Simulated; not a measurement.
Consider a ladder of basis sets of C2H5Se, SMILES CC[Se] (Python API).

`run_basis.py`
```python
# -*- coding: utf-8 -*-
"""Basis-set convergence for C2H5Se."""

from dataclasses import dataclass
import logging
import sys

import dft

logging.basicConfig(stream=sys.stdout, format="%(levelname)s:%(name)s:%(message)s")
logger = logging.getLogger("dft_job")
logger.setLevel(logging.INFO)


@dataclass(frozen=True)
class Options:
    functional: str = "hf"


cfg = Options()

GEOMETRY = """
C    -0.38880    0.54580   -0.31150
C     0.23460   -0.65270    0.23910
Se    1.95400   -0.19270    0.95150
H    -1.35860    0.33060   -0.73750
H     0.18280    1.01780   -1.15510
H    -0.57350    1.36350    0.47660
H     0.39130   -1.40310   -0.56000
H    -0.34960   -1.06620    1.04120
"""

molecule = dft.Crystal.molecule()
for line in GEOMETRY.strip().splitlines():
    symbol, *xyz = line.split()
    molecule = molecule.atom(symbol, [float(v) for v in xyz])

model = molecule.calculation().functional(cfg.functional).spin("collinear", total=1)

energies = {}
for basis in ["def2-SVP", "def2-SVPD", "def2-TZVP", "def2-TZVPP"]:
    data = model.basis(gaussian=basis).run(threads=1, pin="off").report
    size = data["n_frozen"] + data["n_occupied"][0] + data["n_virtual"][0]
    energies[basis] = (data["reference_energy_ev"] / 27.211386246, data["free_energy_ev"] / 27.211386246)
    logger.info(f"{basis:14s} {size:4d} orbitals  reference {energies[basis][0]:14.6f} Ha  total {energies[basis][1]:14.6f} Ha")

last = energies["def2-TZVPP"][1]
for basis, (_, total) in energies.items():
    logger.info(f"{basis:14s} lies {27.211386 * (total - last):9.4f} eV above def2-TZVPP")
```

How far does the total energy move along this ladder of basis sets?

Against def2-SVP: def2-SVPD -6.3 mHa, def2-TZVP -383.7 mHa and def2-TZVPP -385.4 mHa. The last step alone is -1.69 mHa (these two sets differ little on atoms other than hydrogen). From the first set to the last the time grows from 6.8 to 33.5 s.

The output:

```console
$ python run_basis.py
INFO:dft_job:def2-SVP         85 orbitals  reference   -2478.113734 Ha  total   -2478.113734 Ha
INFO:dft_job:def2-SVPD       121 orbitals  reference   -2478.120006 Ha  total   -2478.120006 Ha
INFO:dft_job:def2-TZVP       140 orbitals  reference   -2478.497429 Ha  total   -2478.497429 Ha
INFO:dft_job:def2-TZVPP      180 orbitals  reference   -2478.499122 Ha  total   -2478.499122 Ha
INFO:dft_job:def2-SVP       lies   10.4870 eV above def2-TZVPP
INFO:dft_job:def2-SVPD      lies   10.3163 eV above def2-TZVPP
INFO:dft_job:def2-TZVP      lies    0.0461 eV above def2-TZVPP
INFO:dft_job:def2-TZVPP     lies    0.0000 eV above def2-TZVPP
```

The drop along the ladder measures the basis error, and is no property of the molecule. The geometry is a force-field or estimated start, not a minimum of this method, and the last set is no limit. Much of the fall in a total is atomic energy, which cancels in bond and reaction energies. The run takes the species as open-shell (spin multiplicity 2), which needn't be its ground state. Hardware and time: 78 s on 1 thread of Arm Neoverse V1 (shared host), peak memory 0.7 GiB.
